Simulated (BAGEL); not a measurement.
# doublet CH6BFSi+: levels of theory compared

Wanted: a comparison of 5 runs (UHF/3-21G, ROHF/6-31G*, UHF/6-31G*, ROHF/def2-SVP, UHF/def2-SVP) of doublet CH6BFSi+. 

The results are computed with BAGEL 1.2.2.

1 further run of the same task is left out (set aside as unsound or not needed).

**1. Starting point**

CH6BFSi+: 10 atoms, total charge +1, spin state doublet. As SMILES of the parent species, `CB(F)[SiH3]`. The coordinates come from a PBE0-D4/def2-TZVP relaxation. That shape belongs to the parent species and isn't relaxed for this state.

Bond lengths: C1–B2 1.557 Å, B2–F3 1.332 Å, B2–Si4 2.045 Å, C1–H5 1.096 Å, C1–H6 1.092 Å, C1–H7 1.096 Å, Si4–H8 1.490 Å, Si4–H9 1.489 Å, Si4–H10 1.490 Å. Some angles: C1–B2–F3 118.9°, C1–B2–Si4 124.9°, F3–B2–Si4 116.2°, B2–C1–H5 109.9°, B2–C1–H6 113.7°, B2–C1–H7 109.8°, B2–Si4–H8 110.2°, B2–Si4–H9 111.8°, B2–Si4–H10 110.4°, H5–C1–H6 109.1°.

**2. The energy at UHF/3-21G (density fitting with qzvpp-jkfit) (run 1)**

File input.json:

```json
{ "bagel" : [

{
  "title" : "molecule",
  "basis" : "3-21g",
  "df_basis" : "qzvpp-jkfit",
  "angstrom" : true,
  "geometry" : [
    { "atom" : "C", "xyz" : [   -0.194700,    1.062600,   -1.173800 ] },
    { "atom" : "B", "xyz" : [    0.436400,   -0.202200,   -0.521600 ] },
    { "atom" : "F", "xyz" : [    1.334700,   -0.902100,   -1.212300 ] },
    { "atom" : "Si", "xyz" : [   -0.009900,   -0.900200,    1.348500 ] },
    { "atom" : "H", "xyz" : [   -0.019200,    1.937900,   -0.537600 ] },
    { "atom" : "H", "xyz" : [    0.178600,    1.270800,   -2.178600 ] },
    { "atom" : "H", "xyz" : [   -1.285200,    0.955600,   -1.212600 ] },
    { "atom" : "H", "xyz" : [   -0.585400,   -2.272200,    1.261900 ] },
    { "atom" : "H", "xyz" : [   -0.994000,   -0.026800,    2.045400 ] },
    { "atom" : "H", "xyz" : [    1.222000,   -0.974700,    2.183600 ] }
  ]
},
{ "title" : "uhf", "charge" : 1, "nopen" : 1 },
{ "title" : "print", "file" : "orbitals.molden", "orbitals" : true }

]}
```

Run with:

```sh
$ BAGEL_NUM_THREADS=1 BAGEL input.json > input.out
```

The program printed:

```text
* using 1 threads per process

  ===============================================================
  ===============================================================

  *** Geometry ***

  { "atom" : "C", "xyz" : [     -0.367930,      2.008023,     -2.218161 ] },
  { "atom" : "B", "xyz" : [      0.824676,     -0.382103,     -0.985681 ] },
  { "atom" : "F", "xyz" : [      2.522217,     -1.704722,     -2.290915 ] },
[... 6 lines of this table left out ...]
  { "atom" : "H", "xyz" : [      2.309245,     -1.841916,      4.126406 ] },

  Number of auxiliary basis functions:      463

  Since a DF basis is specified, we compute 2- and 3-index integrals:
    o Being stored without compression. Storage requirement is 0.010 GB

  Number of basis functions:       52
  Number of electrons      :       40

    * METHOD: MOLECULE                             0.26

  *** Open-shell HF ***

  === Nuclear Repulsion ===
   144.5030856416

      * DIIS with orbital gradients will be used.

  === UHF iteration (3-21g) ===
      0       -451.52406493          0.04405034           0.09
      1       -451.62724499          0.03020019           0.09
      2       -451.65139839          0.01993404           0.09
[... 17 lines of this table left out ...]
     20       -451.66832437          0.00000001           0.09
    * SCF iteration converged.

    * S^2 (UHF) is 0.7592

    * Permanent dipole moment:
           (    0.635762,    -0.515168,    -0.455711) a.u.

    * METHOD: UHF                                  2.04

    * METHOD: PRINT                                0.02

  ===============================================================
```

Run time: 2.5 s. Hardware: 1 thread of Arm Neoverse N1, shared host; peak memory 0.081 GiB.

**3. The energy at ROHF/6-31G(d) (density fitting with qzvpp-jkfit, spherical functions) (run 2)**

File input.json:

```json
{ "bagel": [

{
  "title": "molecule",
  "basis": "6-31gs.json",
  "df_basis": "qzvpp-jkfit",
  "angstrom": "true",
  "geometry": [
    { "atom": "C", "xyz": [   -0.194700,    1.062600,   -1.173800 ] },
    { "atom": "B", "xyz": [    0.436400,   -0.202200,   -0.521600 ] },
    { "atom": "F", "xyz": [    1.334700,   -0.902100,   -1.212300 ] },
    { "atom": "Si", "xyz": [   -0.009900,   -0.900200,    1.348500 ] },
    { "atom": "H", "xyz": [   -0.019200,    1.937900,   -0.537600 ] },
    { "atom": "H", "xyz": [    0.178600,    1.270800,   -2.178600 ] },
    { "atom": "H", "xyz": [   -1.285200,    0.955600,   -1.212600 ] },
    { "atom": "H", "xyz": [   -0.585400,   -2.272200,    1.261900 ] },
    { "atom": "H", "xyz": [   -0.994000,   -0.026800,    2.045400 ] },
    { "atom": "H", "xyz": [    1.222000,   -0.974700,    2.183600 ] }
  ]
},
{
  "title": "rohf",
  "charge": 1,
  "nopen": 1
},
{
  "title": "print",
  "file": "orbitals.molden",
  "orbitals": "true"
}

]}
```

The basis set 6-31G* is read from a file made from the Basis Set Exchange's data (not shown).

Run with:

```sh
$ BAGEL_NUM_THREADS=1 BAGEL input.json > input.out
```

The program printed:

```text
* using 1 threads per process

  ===============================================================
  ===============================================================

  *** Geometry ***

  { "atom" : "C", "xyz" : [     -0.367930,      2.008023,     -2.218161 ] },
  { "atom" : "B", "xyz" : [      0.824676,     -0.382103,     -0.985681 ] },
  { "atom" : "F", "xyz" : [      2.522217,     -1.704722,     -2.290915 ] },
[... 6 lines of this table left out ...]
  { "atom" : "H", "xyz" : [      2.309245,     -1.841916,      4.126406 ] },

  Number of auxiliary basis functions:      463

  Since a DF basis is specified, we compute 2- and 3-index integrals:
    o Being stored without compression. Storage requirement is 0.019 GB

  Number of basis functions:       72
  Number of electrons      :       40

    * METHOD: MOLECULE                             0.34

  *** Open-shell HF ***

  === Nuclear Repulsion ===
   144.5030856416

      * DIIS with orbital gradients will be used.

  === ROHF iteration (6-31gs.json) ===
      0       -453.90054037          0.03843789           0.13
      1       -454.01980861          0.02660686           0.13
      2       -454.05379272          0.01734126           0.13
[... 17 lines of this table left out ...]
     20       -454.08071670          0.00000000           0.13
    * SCF iteration converged.

    * S^2 (ROHF) is 0.7500

    * Permanent dipole moment:
           (    0.591527,    -0.432364,    -0.496331) a.u.

    * METHOD: ROHF                                 3.02

    * METHOD: PRINT                                0.03

  ===============================================================
```

It took 3.6 s on 1 thread of Arm Neoverse N1, shared host; peak memory 0.099 GiB.

Runs 3 to 4 aren't shown in full; the table further down has their settings and results.

**4. A single-point energy at UHF/def2-SVP (density fitting with qzvpp-jkfit) (run 5)**

File input.json:

```json
{ "bagel" : [

{
  "title" : "molecule",
  "basis" : "svp",
  "df_basis" : "qzvpp-jkfit",
  "angstrom" : true,
  "geometry" : [
    { "atom" : "C", "xyz" : [   -0.194700,    1.062600,   -1.173800 ] },
    { "atom" : "B", "xyz" : [    0.436400,   -0.202200,   -0.521600 ] },
    { "atom" : "F", "xyz" : [    1.334700,   -0.902100,   -1.212300 ] },
    { "atom" : "Si", "xyz" : [   -0.009900,   -0.900200,    1.348500 ] },
    { "atom" : "H", "xyz" : [   -0.019200,    1.937900,   -0.537600 ] },
    { "atom" : "H", "xyz" : [    0.178600,    1.270800,   -2.178600 ] },
    { "atom" : "H", "xyz" : [   -1.285200,    0.955600,   -1.212600 ] },
    { "atom" : "H", "xyz" : [   -0.585400,   -2.272200,    1.261900 ] },
    { "atom" : "H", "xyz" : [   -0.994000,   -0.026800,    2.045400 ] },
    { "atom" : "H", "xyz" : [    1.222000,   -0.974700,    2.183600 ] }
  ]
},
{ "title" : "uhf", "charge" : 1, "nopen" : 1 },
{ "title" : "print", "file" : "orbitals.molden", "orbitals" : true }

]}
```

Run with:

```sh
$ BAGEL_NUM_THREADS=1 BAGEL input.json > input.out
```

The program printed:

```text
* using 1 threads per process

  ===============================================================
  ===============================================================

  *** Geometry ***

  { "atom" : "C", "xyz" : [     -0.367930,      2.008023,     -2.218161 ] },
  { "atom" : "B", "xyz" : [      0.824676,     -0.382103,     -0.985681 ] },
  { "atom" : "F", "xyz" : [      2.522217,     -1.704722,     -2.290915 ] },
[... 6 lines of this table left out ...]
  { "atom" : "H", "xyz" : [      2.309245,     -1.841916,      4.126406 ] },

  Number of auxiliary basis functions:      463

  Since a DF basis is specified, we compute 2- and 3-index integrals:
    o Being stored without compression. Storage requirement is 0.030 GB

  Number of basis functions:       90
  Number of electrons      :       40

    * METHOD: MOLECULE                             0.36

  *** Open-shell HF ***

  === Nuclear Repulsion ===
   144.5030856416

      * DIIS with orbital gradients will be used.

  === UHF iteration (svp) ===
      0       -453.68491461          0.03186567           0.17
      1       -453.82289580          0.02082705           0.18
      2       -453.85928436          0.01324911           0.18
[... 16 lines of this table left out ...]
     19       -453.88462599          0.00000001           0.17
    * SCF iteration converged.

    * S^2 (UHF) is 0.7624

    * Permanent dipole moment:
           (    0.633453,    -0.490287,    -0.490687) a.u.

    * METHOD: UHF                                  3.75

    * METHOD: PRINT                                0.03

  ===============================================================
```

Wall time 4.5 s (1 thread of Arm Neoverse N1, shared host); peak memory 0.12 GiB.

**5. All runs side by side**

```
run                                                                level  energy (Eh)   ⟨S²⟩  wall time
  1                         UHF/3-21G (density fitting with qzvpp-jkfit)  -451.668324  0.759      2.5 s
  2  ROHF/6-31G* (density fitting with qzvpp-jkfit, spherical functions)  -454.080717  0.750      3.6 s
  3   UHF/6-31G* (density fitting with qzvpp-jkfit, spherical functions)  -454.084488  0.762      3.6 s
  4                     ROHF/def2-SVP (density fitting with qzvpp-jkfit)  -453.880875  0.750      4.5 s
  5                      UHF/def2-SVP (density fitting with qzvpp-jkfit)  -453.884626  0.762      4.5 s
```

**6. What came out**

| quantity | value |
| --- | --- |
| run 5: total energy | -453.88463 Eh |
| run 5: ⟨S²⟩ | 0.762 |

**Reading.** Over the runs the total energy spans 65.747 eV. All runs together took 19 s, the longest 4.5 s.
